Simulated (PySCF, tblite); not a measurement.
# C₃H₅NO₂Si: geometry, infrared bands and NMR shifts

What infrared bands and NMR shifts should C₃H₅NO₂Si (`O[SiH2]c1ccon1`) show?

The runs use tblite 0.8.0 and PySCF 2.14.0, with density-fitted response routines of our own; the level of theory stands in each step. All values are computed, except where a source is named. Atoms are numbered from 0 throughout.

## 1. Starting geometry

12 atoms, charge 0, multiplicity 1; geometry from: force field or distance geometry start.

Bonds of the start (Å): O0–Si1 1.65, Si1–C2 1.88, C2–C3 1.40, C3–C4 1.37, C4–O5 1.36, O5–N6 1.38, N6–C2 1.34, O0–H7 0.98, Si1–H8 1.48, Si1–H9 1.50, C3–H10 1.09, C4–H11 1.08.

## 2. Geometry optimisation with GFN2-xTB

The job: settings as JSON, then the geometry in Å.

```
{"job": {"kind": "relax", "xc": "GFN2-xTB", "basis": "xTB"}, "charge": 0, "multiplicity": 1}
O     -2.733300     0.721300     0.340400
Si    -1.658300    -0.507800     0.098900
C      0.118600     0.111500     0.002500
C      1.247700    -0.681600    -0.203100
C      2.281700     0.210200    -0.197200
O      1.794200     1.467000    -0.032200
N      0.419500     1.416400     0.096900
H     -2.318900     1.606000     0.393700
H     -2.021200    -1.238200    -1.131000
H     -1.798300    -1.476000     1.233200
H      1.319100    -1.762500    -0.312300
H      3.350300     0.133200    -0.315900
```

Command:

```sh
> OMP_NUM_THREADS=1 python probes_run.py task.json out
```

One launch serves the whole session: the jobs run in the order shown.

Log:

```text
step      E/eV     max force
  0    -591.81671    2.526
  1    -591.93954    1.002
  2    -591.96240    0.380
  3    -591.97091    0.243
  4    -591.97386    0.183
  5    -591.97662    0.153
  6    -591.97978    0.195
  7    -591.98179    0.182
  8    -591.98339    0.103
  9    -591.98439    0.082
 10    -591.98523    0.092
 11    -591.98602    0.094
 12    -591.98684    0.082
 13    -591.98750    0.074
 14    -591.98787    0.047
 15    -591.98808    0.036
 16    -591.98828    0.039
 17    -591.98853    0.046
 18    -591.98884    0.047
 19    -591.98917    0.045
 20    -591.98950    0.045
 21    -591.98984    0.054
 22    -591.99018    0.053
 23    -591.99047    0.038
 24    -591.99066    0.035
 25    -591.99076    0.031
 26    -591.99084    0.032
 27    -591.99093    0.033
 28    -591.99108    0.040
 29    -591.99129    0.040
 30    -591.99151    0.040
 31    -591.99167    0.029
 32    -591.99177    0.026
 33    -591.99184    0.025
 34    -591.99191    0.024
 35    -591.99198    0.026
 36    -591.99205    0.025
 37    -591.99210    0.016
 38    -591.99212    0.009
```

The steps of the relaxation: (not every step is listed)

```
step  energy from step 0 (eV)  largest force (eV/Å)
   0                   0.0000                2.5265
   1                  -0.1228                1.0020
   2                  -0.1457                0.3797
   3                  -0.1542                0.2432
   4                  -0.1572                0.1834
   5                  -0.1599                0.1535
   6                  -0.1631                0.1952
   7                  -0.1651                0.1816
   8                  -0.1667                0.1031
  10                  -0.1685                0.0916
  12                  -0.1701                0.0818
  14                  -0.1712                0.0468
  16                  -0.1716                0.0395
  18                  -0.1721                0.0471
  20                  -0.1728                0.0447
  22                  -0.1735                0.0526
  24                  -0.1740                0.0355
  26                  -0.1741                0.0323
  28                  -0.1744                0.0404
  30                  -0.1748                0.0402
  32                  -0.1751                0.0262
  33                  -0.1751                0.0251
  34                  -0.1752                0.0240
  35                  -0.1753                0.0261
  36                  -0.1753                0.0245
  37                  -0.1754                0.0163
  38                  -0.1754                0.0093
```

Distances of close pairs at the start and the end, largest changes first:

```
  bond  before (Å)  after (Å)  change (Å)
Si1–H9       1.498      1.462      -0.036
 C2–N6       1.342      1.308      -0.034
O0–Si1       1.651      1.619      -0.032
 C2–C3       1.395      1.420      +0.025
 O5–N6       1.382      1.358      -0.024
 O0–H7       0.978      0.955      -0.023
 C4–O5       1.358      1.335      -0.023
C3–H10       1.089      1.069      -0.020
```

The final coordinates are the input of the step that follows.

## 3. Harmonic vibrations with GFN2-xTB

The job: settings as JSON, then the geometry in Å.

```
{"job": {"kind": "ir", "xc": "GFN2-xTB", "basis": "xTB"}, "charge": 0, "multiplicity": 1}
O     -2.637503     0.755807     0.331639
Si    -1.695396    -0.542001     0.109026
C      0.092751     0.034067    -0.007993
C      1.291670    -0.702094    -0.200908
C      2.265702     0.247220    -0.199286
O      1.720633     1.453394    -0.022773
N      0.375922     1.307106     0.094239
H     -2.242016     1.623786     0.384812
H     -2.064627    -1.190296    -1.148327
H     -1.828991    -1.433432     1.260328
H      1.391699    -1.759843    -0.319165
H      3.331355     0.205599    -0.307620
```

Log:

```text
mode    cm-1     km/mol
  1      38.5      1.14
  2     115.6      4.00
  3     168.5      8.49
  4     189.3    125.88
  5     266.8     17.04
  6     451.3     25.73
  7     512.9    118.91
  8     593.6     14.99
  9     602.5      0.05
 10     665.6     11.65
 11     708.9     64.49
 12     791.7    203.37
 13     807.3      2.62
 14     828.4    529.96
 15     830.2      3.46
 16     878.1      9.37
 17     916.8    135.96
 18     960.4     43.07
 19     999.3     88.57
 20    1045.7     17.79
 21    1100.9      1.77
 22    1205.6     26.32
 23    1362.3      9.55
 24    1424.0     77.72
 25    1532.6     12.89
 26    2254.4    424.69
 27    2278.0    154.25
 28    3168.9      5.13
 29    3200.1     16.05
 30    3642.3     39.75
```

The strongest bands and the atoms that carry them (share of the mass-weighted mode):

```
cm⁻¹  km/mol                       atoms
 189   125.9                     H7 83 %
 513   118.9  H8 33 %, H9 33 %, Si1 14 %
 792   203.4            H9 48 %, H8 48 %
 828   530.0            H7 65 %, O0 13 %
 917   136.0           O0 48 %, Si1 32 %
 999    88.6            N6 64 %, O5 15 %
2254   424.7            H9 51 %, H8 45 %
2278   154.2            H8 52 %, H9 46 %
```

## 4. Shielding tensors: PBE0/pcSseg-1

Settings changed since step 3:

```diff
@@ -1,2 +1,2 @@
-{"job": {"kind": "ir", "xc": "GFN2-xTB", "basis": "xTB"}, "charge": 0, "multiplicity": 1}
+{"job": {"kind": "nmr", "xc": "PBE0", "basis": "pcSseg-1"}, "charge": 0, "multiplicity": 1}
 O     -2.637503     0.755807     0.331639
```

With the program's defaults for keys left out, this is: GIAO PBE0/pcSseg-1 NMR shielding, non-relativistic, gas phase.

Log:

```text
coarse grid: 11216 points
cycle   1  E = -611.3126958685  dE =  1.280e+00  |g| = 7.660e-01  |ddm| = 3.352e+00
cycle   2  E = -611.1856620452  dE =  1.270e-01  |g| = 1.130e+00  |ddm| = 1.598e+00
cycle   3  E = -611.4158907807  dE = -2.302e-01  |g| = 1.012e-01  |ddm| = 1.135e+00
cycle   4  E = -611.4170021808  dE = -1.111e-03  |g| = 6.541e-02  |ddm| = 1.167e-01
cycle   5  E = -611.4179618083  dE = -9.596e-04  |g| = 1.771e-02  |ddm| = 6.033e-02
cycle   6  E = -611.4180198995  dE = -5.809e-05  |g| = 5.990e-03  |ddm| = 1.504e-02
cycle   7  E = -611.4180265844  dE = -6.685e-06  |g| = 1.467e-03  |ddm| = 4.863e-03
final grid: 105824 points
cycle   8  E = -611.4771816671  dE = -1.406e-05  |g| = 1.132e-02  |ddm| = 2.482e-02
cycle   9  E = -611.4771276435  dE =  5.402e-05  |g| = 2.049e-02  |ddm| = 1.945e-02
cycle  10  E = -611.4772042194  dE = -7.658e-05  |g| = 1.869e-03  |ddm| = 1.301e-02
cycle  11  E = -611.4772049891  dE = -7.697e-07  |g| = 3.465e-04  |ddm| = 1.635e-03
cycle  12  E = -611.4772050089  dE = -1.971e-08  |g| = 1.603e-04  |ddm| = 3.540e-04
cycle  13  E = -611.4772050139  dE = -5.067e-09  |g| = 5.947e-05  |ddm| = 1.510e-04
cycle  14  E = -611.4772050146  dE = -7.267e-10  |g| = 1.850e-05  |ddm| = 5.906e-05
converged SCF energy = -611.4772050146

GIAO shielding tensors (ppm)
atom      isotropic    diamagn.    paramagn.     s11        s22        s33       span
  0 O      340.355     387.256     -46.900    316.130    325.516    379.420     63.290
  1 Si     384.134     879.150    -495.015    333.637    368.027    450.740    117.103
  2 C       25.515     256.576    -231.061    -68.178      6.221    138.500    206.678
  3 C       73.242     256.172    -182.929     -8.030     74.523    153.235    161.265
  4 C       21.788     254.370    -232.582    -69.784     18.966    116.182    185.966
  5 O      -92.205     396.896    -489.101   -236.854   -185.088    145.328    382.182
  6 N     -161.466     323.922    -485.388   -405.065   -142.728     63.397    468.462
  7 H       29.411      31.935      -2.524     19.003     25.694     43.536     24.533
  8 H       26.084      28.768      -2.683     22.489     24.904     30.860      8.371
  9 H       26.082      28.770      -2.688     22.486     24.901     30.858      8.372
 10 H       25.223      31.872      -6.650     23.179     25.606     26.883      3.705
 11 H       22.995      29.379      -6.383     21.533     22.658     24.795      3.262
```

Run time: 30 s. Hardware: 1 thread of Arm Neoverse N1, shared host; peak memory 0.71 GiB.

The references, computed at this level on geometries of the same kind, shield at (ppm): 1H TMS 31.72, 13C TMS 186.9, 29Si TMS 349.2, 15N NH3 267.7, 17O H2O 336.1. Their shielding less the atom's gives the shift. The references are single molecules in the gas phase, so shifts against H2O, NH3, PH3, H3PO4 or CFCl3 are not on the usual liquid scales and can be off by tens of ppm. Atoms listed in one row are averaged.

```
 atoms                                          environment  σ (ppm)  δ (ppm)  δ scaled to CDCl3
    C4                  aromatic CH next to the ring oxygen     21.8    165.1              159.3
    C2  substituted aromatic carbon next to a ring nitrogen     25.5    161.4              155.6
    C3                                          aromatic CH     73.2    113.7              109.0
   H11   hydrogen on an aromatic CH next to the ring oxygen    23.00     8.72               8.33
   H10                           hydrogen on an aromatic CH    25.22     6.49               6.23
H8, H9                 hydrogen on a silicon bonded to C, O    26.08     5.63                  –
    H7                   hydrogen on an oxygen bonded to Si    29.41     2.31                  –
    O5                                 aromatic ring oxygen    -92.2    428.3                  –
    O0                               oxygen bonded to Si, H    340.4     -4.3                  –
   Si1                          silicon bonded to C, O, 2 H    384.1    -35.0                  –
    N6                   pyridine-type nitrogen of an azole   -161.5    429.2                  –
```

The scaled column applies a straight-line fit of computed shieldings to shifts measured in CDCl3 (root-mean-square error 0.16 ppm for H, 1.9 ppm for C).

The run also stored atomic charges by several schemes (e):

```
atoms  Mulliken    IAO  Hirshfeld  ESP fit
   O0     -0.55  -0.80      -0.31    -0.60
  Si1      0.92   1.05       0.42     0.61
   C2     -0.13  -0.21      -0.07     0.30
   C3     -0.27  -0.25      -0.09    -0.63
   C4      0.24   0.04       0.03     0.31
   O5     -0.27  -0.14      -0.03    -0.12
   N6     -0.16  -0.14      -0.11    -0.34
```

Mayer bond orders: O0–Si1 1.07, Si1–C2 0.82, C2–C3 1.20, C3–C4 1.60, C4–O5 1.10, O5–N6 1.01, N6–C2 1.58.

Ring of atoms C2, C3, C4, O5, N6: NICS(0) -12.2, NICS(1) -11.7, NICS(1)zz -29.9 ppm (means of both faces).

## 5. Results

| quantity | value |
| --- | --- |
| strongest single infrared mode (GFN2-xTB) | 828 cm⁻¹, 530 km/mol |
| zero-point energy (GFN2-xTB) | 47.9 kcal/mol |
| 13C shifts against TMS (PBE0/pcSseg-1) | 165.1, 161.4, 113.7 ppm |
| 1H shifts against TMS (PBE0/pcSseg-1, means over atoms taken as alike) | 8.72, 6.49, 5.63, 2.31 ppm |
| 17O shifts against H2O (PBE0/pcSseg-1) | 428.3, -4.3 ppm |
| 29Si shifts against TMS (PBE0/pcSseg-1) | -35.0 ppm |
| 15N shifts against NH3 (PBE0/pcSseg-1) | 429.2 ppm |

The optimisation took 38 steps and gained 0.175 eV; among the close pairs (by a distance rule), Si1–H9 changed most, from 1.498 to 1.462 Å. No mode is imaginary among the 30: a minimum at this level. Unscaled tight-binding wavenumbers are off by several per cent, some by more. Its intensities can rank the bands wrongly. At PBE0/pcSseg-1: The widest tensor belongs to N6: span 468 ppm, with a paramagnetic part of -485 ppm. NICS(1)zz of -30 ppm above the planar ring from C2 marks a diatropic (aromatic) ring current.
